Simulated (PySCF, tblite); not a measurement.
**C₄H₇BrSeSi: geometry, infrared bands and NMR shifts**

Aim: predict the infrared bands and NMR shifts of C₄H₇BrSeSi (`CC#CC[Se][SiH2]Br`).

The runs use tblite 0.8.0 and PySCF 2.14.0, with density-fitted response routines of our own; the level of theory stands in each step. All values are computed, except where a source is named. Atoms are numbered from 0 throughout.

### 1 The starting structure

14 atoms, charge 0, multiplicity 1; geometry from: force field or distance geometry start.

Bonds of the start (Å): C0–C1 1.47, C1–C2 1.21, C2–C3 1.48, C3–Se4 1.94, Se4–Si5 2.29, Si5–Br6 2.27, C0–H7 1.12, C0–H8 1.10, C0–H9 1.13, C3–H10 1.12, C3–H11 1.12, Si5–H12 1.48, Si5–H13 1.45.

### 2 Geometry optimisation with GFN2-xTB

Job settings and geometry (Å):

```
{"job": {"kind": "relax", "xc": "GFN2-xTB", "basis": "xTB"}, "charge": 0, "multiplicity": 1}
C      2.579600     1.197400     0.853500
C      1.661000     0.286000     0.150900
C      0.935500    -0.493700    -0.428500
C      0.048800    -1.414500    -1.175600
Se    -1.411100    -0.336500    -1.851900
Si    -2.957300    -0.059600    -0.183700
Br    -2.080000     1.254200     1.440700
H      3.600300     0.754900     0.951700
H      2.610100     2.170100     0.337000
H      2.118300     1.375400     1.873400
H     -0.313200    -2.224100    -0.494800
H      0.629500    -1.851400    -2.031800
H     -4.110200     0.681700    -0.739300
H     -3.312000    -1.340400     0.396300
```

Started as:

```
$ OMP_NUM_THREADS=1 python probes_run.py task.json out
```

This one command runs all jobs of the session in turn.

Log:

```text
step      E/eV     max force
  0    -574.71699    1.844
  1    -574.84284    1.119
  2    -574.84662    4.479
  3    -574.95281    0.578
  4    -574.96212    0.313
  5    -574.97929    0.292
  6    -574.98641    0.298
  7    -574.99086    0.165
  8    -574.99373    0.182
  9    -574.99720    0.195
 10    -575.00053    0.194
 11    -575.00312    0.131
 12    -575.00509    0.140
 13    -575.00723    0.158
 14    -575.00987    0.215
 15    -575.01236    0.171
 16    -575.01383    0.095
 17    -575.01458    0.089
 18    -575.01533    0.114
 19    -575.01646    0.125
 20    -575.01787    0.126
 21    -575.01939    0.116
 22    -575.02102    0.123
 23    -575.02295    0.165
 24    -575.02502    0.163
 25    -575.02667    0.091
 26    -575.02771    0.105
 27    -575.02857    0.098
 28    -575.02953    0.105
 29    -575.03039    0.084
 30    -575.03092    0.053
 31    -575.03123    0.048
 32    -575.03154    0.052
 33    -575.03200    0.075
 34    -575.03252    0.078
 35    -575.03298    0.064
 36    -575.03341    0.056
 37    -575.03395    0.068
 38    -575.03464    0.064
 39    -575.03532    0.073
 40    -575.03584    0.060
 41    -575.03628    0.060
 42    -575.03686    0.091
 43    -575.03768    0.103
 44    -575.03859    0.086
 45    -575.03937    0.090
 46    -575.04006    0.079
 47    -575.04078    0.079
 48    -575.04157    0.082
 49    -575.04242    0.073
 50    -575.04334    0.088
 51    -575.04443    0.090
 52    -575.04580    0.107
 53    -575.04733    0.106
 54    -575.04877    0.088
 55    -575.04989    0.093
 56    -575.05082    0.071
 57    -575.05180    0.070
 58    -575.05256    0.052
 59    -575.05307    0.054
 60    -575.05354    0.053
 61    -575.05426    0.063
 62    -575.05532    0.098
 63    -575.05635    0.058
 64    -575.05721    0.080
 65    -575.05767    0.045
 66    -575.05792    0.034
 67    -575.05818    0.044
 68    -575.05866    0.057
 69    -575.05913    0.058
 70    -575.05960    0.066
 71    -575.05996    0.053
 72    -575.06027    0.040
 73    -575.06059    0.057
 74    -575.06091    0.061
 75    -575.06120    0.038
 76    -575.06144    0.040
 77    -575.06171    0.047
 78    -575.06212    0.078
 79    -575.06267    0.093
 80    -575.06315    0.065
 81    -575.06338    0.038
 82    -575.06352    0.033
 83    -575.06367    0.041
 84    -575.06393    0.061
 85    -575.06434    0.073
 86    -575.06477    0.059
 87    -575.06511    0.045
 88    -575.06535    0.049
 89    -575.06558    0.052
 90    -575.06591    0.059
 91    -575.06653    0.084
 92    -575.06731    0.091
 93    -575.06813    0.092
 94    -575.06898    0.092
 95    -575.06986    0.074
 96    -575.07056    0.112
 97    -575.07126    0.087
 98    -575.07173    0.037
 99    -575.07197    0.033
100    -575.07219    0.039
101    -575.07259    0.060
102    -575.07317    0.058
103    -575.07397    0.044
104    -575.06891    0.228
105    -575.07451    0.073
106    -575.07478    0.100
107    -575.07555    0.096
108    -575.07605    0.046
109    -575.07706    0.122
110    -575.07750    0.124
111    -575.07598    0.163
112    -575.07795    0.045
113    -575.07816    0.048
114    -575.07857    0.048
115    -575.07890    0.050
116    -575.07963    0.084
117    -575.08046    0.087
118    -575.08111    0.069
119    -575.08175    0.085
120    -575.08242    0.045
121    -575.08254    0.032
122    -575.08260    0.013
123    -575.08265    0.015
124    -575.08267    0.013
125    -575.08269    0.017
126    -575.08273    0.019
127    -575.08276    0.015
128    -575.08280    0.016
129    -575.08285    0.016
130    -575.08291    0.018
131    -575.08295    0.016
132    -575.08298    0.015
133    -575.08300    0.011
134    -575.08301    0.011
135    -575.08303    0.011
136    -575.08306    0.015
137    -575.08310    0.018
138    -575.08317    0.029
139    -575.08327    0.041
140    -575.08344    0.052
141    -575.08370    0.059
142    -575.08408    0.056
143    -575.08454    0.056
144    -575.08497    0.054
145    -575.08520    0.103
146    -575.08465    0.120
147    -575.08582    0.060
148    -575.08601    0.038
149    -575.08632    0.048
150    -575.08648    0.055
151    -575.08672    0.034
152    -575.08698    0.080
153    -575.08733    0.028
154    -575.08756    0.031
155    -575.08772    0.022
156    -575.08778    0.056
157    -575.08791    0.023
158    -575.08801    0.014
159    -575.08809    0.015
160    -575.08813    0.022
161    -575.08818    0.018
162    -575.08823    0.019
163    -575.08829    0.021
164    -575.08836    0.019
165    -575.08842    0.029
166    -575.08845    0.028
167    -575.08852    0.013
168    -575.08855    0.015
169    -575.08858    0.011
170    -575.08859    0.007
```

Step by step: (not every step is listed)

```csv
step,energy from step 0 (eV),largest force (eV/Å)
0,0.0000,1.8435
1,-0.1259,1.1192
2,-0.1296,4.4793
3,-0.2358,0.5779
4,-0.2451,0.3130
5,-0.2623,0.2923
6,-0.2694,0.2976
7,-0.2739,0.1645
8,-0.2767,0.1821
23,-0.3060,0.1654
38,-0.3176,0.0640
53,-0.3303,0.1059
68,-0.3417,0.0566
83,-0.3467,0.0406
98,-0.3547,0.0370
113,-0.3612,0.0482
128,-0.3658,0.0161
143,-0.3675,0.0559
158,-0.3710,0.0143
165,-0.3714,0.0293
166,-0.3715,0.0284
167,-0.3715,0.0134
168,-0.3716,0.0146
169,-0.3716,0.0110
170,-0.3716,0.0068
```

Distances of close pairs at the start and the end, largest changes first:

```csv
bond,before (Å),after (Å),change (Å)
C3–Se4,1.937,2.008,+0.072
Si5–Br6,2.266,2.218,-0.048
C2–C3,1.481,1.434,-0.047
C0–H9,1.133,1.090,-0.043
C3–H11,1.123,1.092,-0.031
C0–C1,1.472,1.442,-0.030
Si5–H12,1.479,1.451,-0.028
C0–H7,1.117,1.090,-0.027
```

The next job starts from the end point, and lists it.

### 3 Harmonic vibrations with GFN2-xTB

Job settings and geometry (Å):

```
{"job": {"kind": "ir", "xc": "GFN2-xTB", "basis": "xTB"}, "charge": 0, "multiplicity": 1}
C      2.132397     1.083541     0.995688
C      1.402694     0.195795     0.123841
C      0.811813    -0.562275    -0.596596
C      0.038341    -1.406926    -1.459518
Se    -1.674543    -0.527335    -2.030205
Si    -2.442853     0.026402     0.029039
Br    -1.613410     1.921190     0.830939
H      2.485806     0.541725     1.872545
H      2.986942     1.504088     0.467131
H      1.476003     1.892783     1.316082
H     -0.241568    -2.343895    -0.970830
H      0.561574    -1.617291    -2.394606
H     -3.868506     0.264548    -0.097239
H     -2.055368    -0.972823     1.011664
```

Log:

```text
mode    cm-1     km/mol
  1      28.6      6.11
  2      56.1      1.82
  3      75.2      0.02
  4      88.7      3.20
  5      95.4      3.30
  6     137.5      4.80
  7     217.9      4.52
  8     260.8      3.85
  9     297.5      0.04
 10     348.7     28.27
 11     353.5      3.58
 12     429.3     49.23
 13     447.7     24.61
 14     548.7      1.75
 15     621.9     11.80
 16     701.4    689.22
 17     723.2    252.76
 18     783.5     14.72
 19     809.3      1.69
 20    1022.8      6.42
 21    1024.9     18.03
 22    1098.0      1.92
 23    1157.4     32.54
 24    1224.5      2.88
 25    1389.5     11.14
 26    1400.0      7.70
 27    1445.0      3.52
 28    1446.3      5.41
 29    2327.6    187.62
 30    2359.9    187.59
 31    2388.3     50.62
 32    2926.3     10.26
 33    2952.6      9.20
 34    3006.8     14.79
 35    3010.0     10.53
 36    3014.0     16.93
```

The strongest bands and the atoms that carry them (share of the mass-weighted mode):

```csv
cm⁻¹,km/mol,atoms
349,28.3,"Si5 62 %, Se4 21 %, Br6 11 %"
429,49.2,"H13 38 %, H12 37 %, Si5 21 %"
701,689.2,"H12 47 %, H13 45 %"
723,252.8,"H13 51 %, H12 46 %"
1157,32.5,"H10 45 %, H11 40 %, C3 10 %"
2328,187.6,H13 97 %
2360,187.6,H12 96 %
2388,50.6,"C1 50 %, C2 48 %"
```

### 4 Shielding tensors: PBE0/pcSseg-1

The job, as its differences from that of step 3:

```diff
@@ -1,2 +1,2 @@
-{"job": {"kind": "ir", "xc": "GFN2-xTB", "basis": "xTB"}, "charge": 0, "multiplicity": 1}
+{"job": {"kind": "nmr", "xc": "PBE0", "basis": "pcSseg-1"}, "charge": 0, "multiplicity": 1}
 C      2.132397     1.083541     0.995688
```

Level: GIAO PBE0/pcSseg-1 NMR shielding, non-relativistic, gas phase.

Log:

```text
coarse grid: 59104 points
cycle   1  E = -5420.3359977446  dE = -1.463e+00  |g| = 9.924e-01  |ddm| = 4.198e+00
cycle   2  E = -5420.3477900487  dE = -1.179e-02  |g| = 5.605e-01  |ddm| = 1.037e+00
cycle   3  E = -5420.3808665123  dE = -3.308e-02  |g| = 1.863e-01  |ddm| = 6.567e-01
cycle   4  E = -5420.3871262364  dE = -6.260e-03  |g| = 1.028e-01  |ddm| = 2.467e-01
cycle   5  E = -5420.3895335965  dE = -2.407e-03  |g| = 2.028e-02  |ddm| = 8.523e-02
cycle   6  E = -5420.3896402827  dE = -1.067e-04  |g| = 4.224e-03  |ddm| = 2.503e-02
cycle   7  E = -5420.3896442153  dE = -3.933e-06  |g| = 1.065e-03  |ddm| = 4.980e-03
final grid: 120512 points
cycle   8  E = -5420.3895937492  dE =  5.599e-08  |g| = 1.272e-03  |ddm| = 4.562e-03
cycle   9  E = -5420.3895932716  dE =  4.776e-07  |g| = 1.860e-03  |ddm| = 2.605e-03
cycle  10  E = -5420.3895940788  dE = -8.072e-07  |g| = 4.387e-04  |ddm| = 1.680e-03
cycle  11  E = -5420.3895941253  dE = -4.649e-08  |g| = 3.872e-05  |ddm| = 3.388e-04
cycle  12  E = -5420.3895941258  dE = -4.475e-10  |g| = 8.102e-06  |ddm| = 5.718e-05
converged SCF energy = -5420.3895941258

GIAO shielding tensors (ppm)
atom      isotropic    diamagn.    paramagn.     s11        s22        s33       span
  0 C      180.888     253.277     -72.389    171.294    175.761    195.608     24.314
  1 C       92.479     267.070    -174.591     14.046     20.283    243.110    229.064
  2 C      105.110     263.715    -158.604     13.630     29.306    272.395    258.765
  3 C      165.157     250.988     -85.831    147.581    168.940    178.951     31.370
  4 Se    1722.269    3001.624   -1279.355   1403.131   1707.692   2055.984    652.853
  5 Si     343.366     877.193    -533.827    235.611    385.941    408.545    172.933
  6 Br    2608.842    3127.299    -518.457   2349.457   2627.498   2849.572    500.115
  7 H       29.739      28.879       0.859     24.722     27.177     37.317     12.596
  8 H       29.708      27.433       2.275     24.332     27.278     37.513     13.181
  9 H       29.538      31.612      -2.075     23.133     31.008     34.473     11.340
 10 H       27.879      29.955      -2.076     21.277     26.991     35.370     14.092
 11 H       28.404      29.096      -0.692     21.416     26.778     37.018     15.603
 12 H       25.668      26.634      -0.966     19.439     25.057     32.508     13.068
 13 H       25.459      28.933      -3.474     20.280     24.719     31.377     11.097
```

Run time: 96 s. Hardware: 1 thread of Arm Neoverse N1, shared host; peak memory 0.92 GiB.

Shifts follow as δ = σ(reference) − σ, with reference shieldings (ppm) from runs at the same level and on the same kind of geometry: ¹H TMS 31.72, ¹³C TMS 186.9, ²⁹Si TMS 349.2, ⁷⁷Se Me2Se 1758, ⁷⁹Br HBr 2622. The references are single molecules in the gas phase. Atoms listed in one row are averaged.

| atoms | environment | σ (ppm) | δ (ppm) |
| --- | --- | --- | --- |
| C1 | alkyne carbon | 92.5 | 94.4 |
| C2 | alkyne carbon | 105.1 | 81.8 |
| C3 | propargylic sp3 CH2 bonded to Se | 165.2 | 21.8 |
| C0 | propargylic methyl carbon | 180.9 | 6.0 |
| H12, H13 | hydrogen on a silicon bonded to Br, Se | 25.56 | 6.15 |
| H10, H11 | hydrogen on a propargylic sp3 CH2 bonded to Se | 28.14 | 3.58 |
| H7, H8, H9 | hydrogen on a propargylic methyl carbon | 29.66 | 2.06 |
| Se4 | selenium bonded to C, Si | 1722 | 36 |
| Si5 | silicon bonded to Br, Se, 2 H | 343.4 | 5.8 |
| Br6 | bromine bonded to Si | 2609 | 13 |

Charges from the same density, by scheme (e):

| atoms | Mulliken | IAO | Hirshfeld | ESP fit |
| --- | --- | --- | --- | --- |
| C0 | -0.19 | -0.44 | -0.10 | -0.70 |
| C1 | -0.22 | -0.02 | -0.04 | 0.11 |
| C2 | -0.06 | -0.10 | -0.08 | -0.06 |
| C3 | -0.28 | -0.36 | -0.06 | -0.56 |
| Se4 | -0.33 | -0.08 | -0.03 | -0.06 |
| Si5 | 0.72 | 0.58 | 0.27 | 0.07 |
| Br6 | -0.37 | -0.27 | -0.11 | -0.14 |

Mayer bond orders: C0–C1 1.23, C1–C2 2.55, C2–C3 1.09, C3–Se4 1.02, Se4–Si5 0.99, Si5–Br6 0.91.

The fields below are evaluated on a grid from the run's orbitals.

Frontier orbitals at PBE0/pcSseg-1, with the share of their density that lies nearest to each atom:

```
orbital  energy (eV)                          lies on
   HOMO        -6.91  Se4 72 %; C1, C2 about 6 % each
   LUMO        -0.68        Se4 40 %; C3 19 %; C1 9 %
```

ELF in a plane through or near 7 of the atoms.

Ten even steps from '0' (0.00) to '9' (1.00):
```
0000000000000000000000000000
0000000000000001000000000000
0000000000001355530000000000
0000000000014688762000000000
0000000000036878861017840000
0000000340027832763499995000
0000004999006866861499998000
0000004999501456618569994000
0000024567311001205124200000
0000267347867610267763100000
0000478659208840146776420000
0000255236355275445788750000
0000000015785193475688750000
0000000003566652252256510000
0000000001221179840001000000
0000000000000089830000000000
0000000000000057610000000000
0000000000000000000000000000
0000000000000000000000000000
0000000000000000000000000000
```
The map spans 11.9 Å across and 10.6 Å up, centred on the molecule. Atoms in the plane (x, y in Å): C0 (-2.6, 0.4), C1 (-1.4, -0.4), C2 (-0.4, -1.1), C3 (0.9, -1.8), Si5 (2.1, 1.2), H9 (-2.4, 1.4), H12 (3.4, 1.9).

log10 of the density (e/Å³) in the same plane.

Ten even steps from ' ' (-4.0) to '@' (1.8):
```
                              ..                        
                        ..::::::::::..                  
                    ..::--========----::......          
                  ..::--==++++++++====--::::::::..      
            ......::--==++********++========----::..    
          ..::--------==++**####****++++++++++==--::    
      ..::--==++++++====++****************##**==--::..  
      ::--==++**##**++====++++++**##@@%%****++==--::..  
    ..::--++**####**++++======++++**%%##**++==--::..    
    ..--==++**##@@####****++====++++****++++==--::..    
    ..--==++****####%%####**++++++++****++++==--::..    
    ..::--==++++++**######%%**************++==--::..    
      ..::------==++****##########******++++==--::..    
          ..::::--====++++****%%##**++++====--::..      
              ..::----======******++====----::..        
                  ..::::----++++++==--::::....          
                      ..::--======--::....              
                          ..::::::::..                  
                                                        
                                                        
```
The map spans 11.9 Å across and 10.6 Å up, centred on the molecule. Atoms in the plane (x, y in Å): C0 (-2.6, 0.4), C1 (-1.4, -0.4), C2 (-0.4, -1.1), C3 (0.9, -1.8), Si5 (2.1, 1.2), H9 (-2.4, 1.4), H12 (3.4, 1.9).

On the surface of density 0.002 e/bohr³ the electrostatic potential runs from -0.92 V near Se4 to 1.13 V near H11.

### 5 What came out

| quantity | value |
| --- | --- |
| strongest single infrared mode (GFN2-xTB) | 701 cm⁻¹, 689 km/mol |
| zero-point energy (GFN2-xTB) | 57.5 kcal/mol |
| ¹³C shifts against TMS (PBE0/pcSseg-1) | 94.4, 81.8, 21.8, 6.0 ppm |
| ¹H shifts against TMS (PBE0/pcSseg-1, means over atoms taken as alike) | 6.15, 3.58, 2.06 ppm |
| ⁷⁷Se shifts against Me2Se (PBE0/pcSseg-1) | 36 ppm |
| ²⁹Si shifts against TMS (PBE0/pcSseg-1) | 5.8 ppm |
| ⁷⁹Br shifts against HBr (PBE0/pcSseg-1) | 13 ppm |
| surface potential, least and greatest | -0.92 V and 1.13 V |

In words: The optimisation took 170 steps and gained 0.372 eV; among the close pairs (by a distance rule), C3–Se4 changed most, from 1.937 to 2.008 Å. All 36 modes are real, so the xTB geometry is a minimum. The strongest single mode, at 701 cm⁻¹, moves mainly H12 and H13. Unscaled tight-binding wavenumbers are off by several per cent, some by more. Its intensities can rank the bands wrongly. At PBE0/pcSseg-1: Shielding is most anisotropic at Se4 (span 653 ppm, paramagnetic term -1279 ppm). By nearest atom (PBE0/pcSseg-1), the HOMO sits on Se4 72 %; C1, C2 about 6 % each and the LUMO on Se4 40 %; C3 19 %. Spin-orbit coupling is left out, which matters for shieldings and couplings at and beside the heavy atoms.
